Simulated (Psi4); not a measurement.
# BHLYP/def2-SVP run of C2H3BFN (SMILES FB1C=NC1)

What is the vertical ionisation energy of C2H3BFN at BHLYP/def2-SVP? 

The results are computed with Psi4 1.11.

2 further runs of the same task are left out: 2 set aside as unsound or not needed. Runs told in other sessions of the task aren't counted.

### 1 The structure to begin with

The species is C2H3BFN (8 atoms), meant as a singlet with charge 0. As SMILES, `FB1C=NC1`. The coordinates come from a PBE0-D4/def2-TZVP relaxation.

Bond lengths: F1–B2 1.312 Å, B2–C3 1.553 Å, C3–N4 1.291 Å, B2–C5 1.580 Å, N4–C5 1.510 Å, C3–H6 1.087 Å, C5–H7 1.093 Å, C5–H8 1.090 Å. Some angles: F1–B2–C3 135.6°, F1–B2–C5 135.3°, C3–B2–C5 86.1°, B2–C3–N4 90.7°, C3–N4–C5 99.2°, B2–C5–N4 82.2°, B2–C3–H6 145.8°, N4–C3–H6 122.6°, B2–C5–H7 120.5°, B2–C5–H8 118.9°.

### 2 Energy and forces at BHLYP/def2-SVP

File c2h3bfn.xyz:

```xyz
8
C2H3BFN
F      0.213200    -1.007300     1.918400
B     -0.024100    -0.304800     0.836200
C      0.319000     1.128500     0.345800
N      0.303900     0.728600    -0.881200
C     -0.301700    -0.640600    -0.682300
H      0.656500     2.120900     0.633900
H      0.257100    -1.432700    -1.186200
H     -1.331600    -0.649700    -1.040300
```

File calc.py:

```python
import psi4

psi4.set_memory(2200000000)
psi4.set_num_threads(1)
psi4.set_output_file('output.dat', False)

with open('c2h3bfn.xyz') as f:
    atoms = ''.join(f.readlines()[2:])
m = psi4.geometry('0 1\n' + atoms + 'symmetry c1')

options = {'reference': 'rks', 'puream': True, 'e_convergence': 1e-09, 'd_convergence': 1e-08, 'scf_type': 'pk', 'dft_radial_points': 99, 'dft_spherical_points': 590}
psi4.set_options(options)

result = psi4.gradient("bhhlyp/def2-SVP", molecule=m)
print('gradient / Eh bohr^-1')
print(result.np.round(6))
```

Started as:

```console
$ python calc.py
```

output.dat:

```text
[...]
  Running in c1 symmetry.
[...]
  Nuclear repulsion =  145.302480494240513
[...]
  Multiplicity = 1
[...]
  Nalpha       = 18
  Nbeta        = 18
[...]
    Number of basis functions: 85
[...]
   @RKS iter   1:  -256.99235225476434   -4.26841e-01   6.07028e-03 DIIS/ADIIS
[...]
   @RKS iter  13:  -257.12919393734921   -7.04858e-12   5.73973e-09 DIIS
[...]
    Orbital Energies [Eh]
    ---------------------
    Doubly Occupied:
       1A    -25.331204     2A    -14.835944     3A    -10.629030
       4A    -10.610685     5A     -7.166047     6A     -1.369607
       7A     -1.075882     8A     -0.786237     9A     -0.677671
      10A     -0.630849    11A     -0.595602    12A     -0.573576
      13A     -0.568039    14A     -0.515359    15A     -0.486552
      16A     -0.388239    17A     -0.375844    18A     -0.326498
[...]
  @RKS Final Energy:  -257.12919393734921
   => Energetics <=
    Nuclear Repulsion Energy =            145.3024804942405126
    One-Electron Energy =                -638.5402200275024143
    Two-Electron Energy =                 253.3897371666921003
    DFT Exchange-Correlation Energy =     -17.2811915707793951
    Empirical Dispersion Energy =           0.0000000000000000
    VV10 Nonlocal Energy =                  0.0000000000000000
    Total Energy =                       -257.1291939373492141
[...]
 Multipole Moments:
 ------------------------------------------------------------------------------------
     Multipole            Electronic (a.u.)      Nuclear  (a.u.)        Total (a.u.)
 ------------------------------------------------------------------------------------
 L = 1.  Multiply by 2.5417464519 to convert [e a0] to [Debye]
 Dipole X            :          0.4119313           -0.6714293           -0.2594980
 Dipole Y            :         -1.3928739            1.3570595           -0.0358145
 Dipole Z            :          4.6457028           -4.4530754            0.1926274
 Magnitude           :                                                    0.3251572
[...]
  -Total Gradient:
     Atom            X                  Y                   Z
    ------   -----------------  -----------------  -----------------
       1        0.002022991278    -0.003085245541     0.004417879841
       2       -0.002616001326     0.002346537664    -0.004604579969
       3        0.000356745947     0.004966989343     0.010476695596
       4        0.002655000699     0.000695365949    -0.009559423507
       5       -0.002934234854    -0.005725117824    -0.000168659289
       6       -0.000284730120    -0.000479471032    -0.001029810348
       7       -0.000205951056     0.000774880421     0.000164332495
       8        0.001007020176     0.000508340507     0.000312241602
[...]
```

On the terminal:

```text
gradient / Eh bohr^-1
[[ 0.002023 -0.003085  0.004418]
 [-0.002616  0.002347 -0.004605]
 [ 0.000357  0.004967  0.010477]
 [ 0.002655  0.000695 -0.009559]
 [-0.002934 -0.005725 -0.000169]
 [-0.000285 -0.000479 -0.00103 ]
 [-0.000206  0.000775  0.000164]
 [ 0.001007  0.000508  0.000312]]
```

Wall time 26 s (1 thread of Intel Xeon Platinum 8259CL at 2.50GHz (Skylake/Cascade Lake), shared host); peak memory 1.2 GiB.

### 3 The doublet cation: the energy at UBHLYP/def2-SVP

File calc.inp:

```
memory 2200 mb

molecule {
  1 2
  F      0.40288961    -1.90352113     3.62525060
  B     -0.04554240    -0.57598852     1.58018899
  C      0.60282263     2.13255593     0.65346729
  N      0.57428777     1.37685445    -1.66522666
  C     -0.57013037    -1.21055856    -1.28936013
  H      1.24060520     4.00792014     1.19789739
  H      0.48584859    -2.70741062    -2.24159313
  H     -2.51635931    -1.22775506    -1.96588209
  units au
  symmetry c1
  no_reorient
  no_com
}

set reference uks
set puream true
set e_convergence 1e-09
set d_convergence 1e-08
set scf_type pk
set dft_radial_points 99
set dft_spherical_points 590
set maxiter 100

energy_value, wavefunction = energy('bhhlyp/def2-SVP', return_wfn=True)
oeprop(wavefunction, 'MULLIKEN_CHARGES', 'MAYER_INDICES', 'WIBERG_LOWDIN_INDICES')
```

Started as:

```console
$ psi4 calc.inp calc.out -n 1
```

calc.out:

```text
[...]
  Running in c1 symmetry.
[...]
  Nuclear repulsion =  145.302480544955358
[...]
  Multiplicity = 2
[...]
  Nalpha       = 18
  Nbeta        = 17
[...]
    Number of basis functions: 85
[...]
   @UKS iter   1:  -256.67202608526247   -1.06515e-01   5.21560e-03 ADIIS/DIIS
[...]
   @UKS iter  21:  -256.77019547216520   -2.55795e-12   5.93962e-09 DIIS
[...]
   @S^2 Observed:                7.738258271E-01
[...]
    Orbital Energies [Eh]
    ---------------------
    Alpha Occupied:
       1A    -25.554472     2A    -15.197953     3A    -10.929091
       4A    -10.879590     5A     -7.437738     6A     -1.587894
       7A     -1.400332     8A     -1.063899     9A     -0.972995
      10A     -0.878279    11A     -0.864389    12A     -0.811908
      13A     -0.803504    14A     -0.767982    15A     -0.762916
      16A     -0.683853    17A     -0.660635    18A     -0.649283
    Alpha Virtual:
      19A     -0.299158    20A     -0.161490    21A     -0.096774
      22A     -0.084619    23A     -0.058283    24A     -0.043401
      25A     -0.018567    26A      0.022804    27A      0.051519
[...]
  @UKS Final Energy:  -256.77019547216520
   => Energetics <=
    Nuclear Repulsion Energy =            145.3024805449553583
    One-Electron Energy =                -628.9438128140872095
    Two-Electron Energy =                 243.9639713352665922
    DFT Exchange-Correlation Energy =     -17.0928345382999574
    Empirical Dispersion Energy =           0.0000000000000000
    VV10 Nonlocal Energy =                  0.0000000000000000
    Total Energy =                       -256.7701954721651987
  UHF NO Occupations:
  HONO-2 :   16  A 1.9985344
  HONO-1 :   17  A 1.9902581
[...]
 Multipole Moments:
 ------------------------------------------------------------------------------------
     Multipole            Electronic (a.u.)      Nuclear  (a.u.)        Total (a.u.)
 ------------------------------------------------------------------------------------
 L = 1.  Multiply by 2.5417464519 to convert [e a0] to [Debye]
 Dipole X            :         -6.8678000            6.8245569           -0.0432430
 Dipole Y            :          5.5095435           -4.7689129            0.7406306
 Dipole Z            :        -22.2748682           22.0466789           -0.2281893
 Magnitude           :                                                    0.7761920
[...]
  Mulliken Charges: (a.u.)
   Center  Symbol    Alpha    Beta     Spin     Total
       1     F     4.51875  4.51036  0.00839 -0.02910
       2     B     2.37572  2.26642  0.10929  0.35786
       3     C     2.86764  2.97862 -0.11098  0.15373
       4     N     3.93821  3.06198  0.87623 -0.00019
       5     C     3.03163  2.93898  0.09265  0.02939
       6     H     0.42973  0.40021  0.02952  0.17006
       7     H     0.41950  0.42388 -0.00438  0.15663
       8     H     0.41883  0.41954 -0.00071  0.16163
   Total alpha = 18.00000, Total beta = 17.00000, Total charge =  1.00000
[...]
```

It took 49 s on 1 thread of Intel Xeon Platinum 8259CL at 2.50GHz (Skylake/Cascade Lake), shared host; peak memory 1.2 GiB.

### 4 Summary of results

At BHLYP/def2-SVP:

| quantity | value |
| --- | --- |
| singlet C2H3BFN: total energy | -257.12919 Eh |
| singlet C2H3BFN: dipole moment | 0.83 D |
| singlet C2H3BFN: HOMO energy | -8.88 eV |
| singlet C2H3BFN: LUMO energy | -0.42 eV |
| singlet C2H3BFN: HOMO–LUMO gap | 8.46 eV |
| singlet C2H3BFN: largest force on an atom | 0.596 eV/Å |
| doublet cation: total energy | -256.77020 Eh |
| doublet cation: HOMO energy (highest over α and β) | -17.37 eV |
| doublet cation: LUMO energy (lowest over α and β) | -10.69 eV |
| doublet cation: ⟨S²⟩ | 0.774 |
| vertical ionisation energy (to the doublet cation) | 9.769 eV |

In words: The vertical ionisation energy comes to 9.77 eV (225 kcal/mol). The largest force (singlet C2H3BFN) is 0.60 eV/Å: the shape isn't a stationary point for this species at this level. −ε(HOMO) before ionisation, 8.88 eV, is 0.88 eV below this ionisation energy. Mulliken charges (doublet cation) run from -0.03 on F1 to +0.36 on B2.
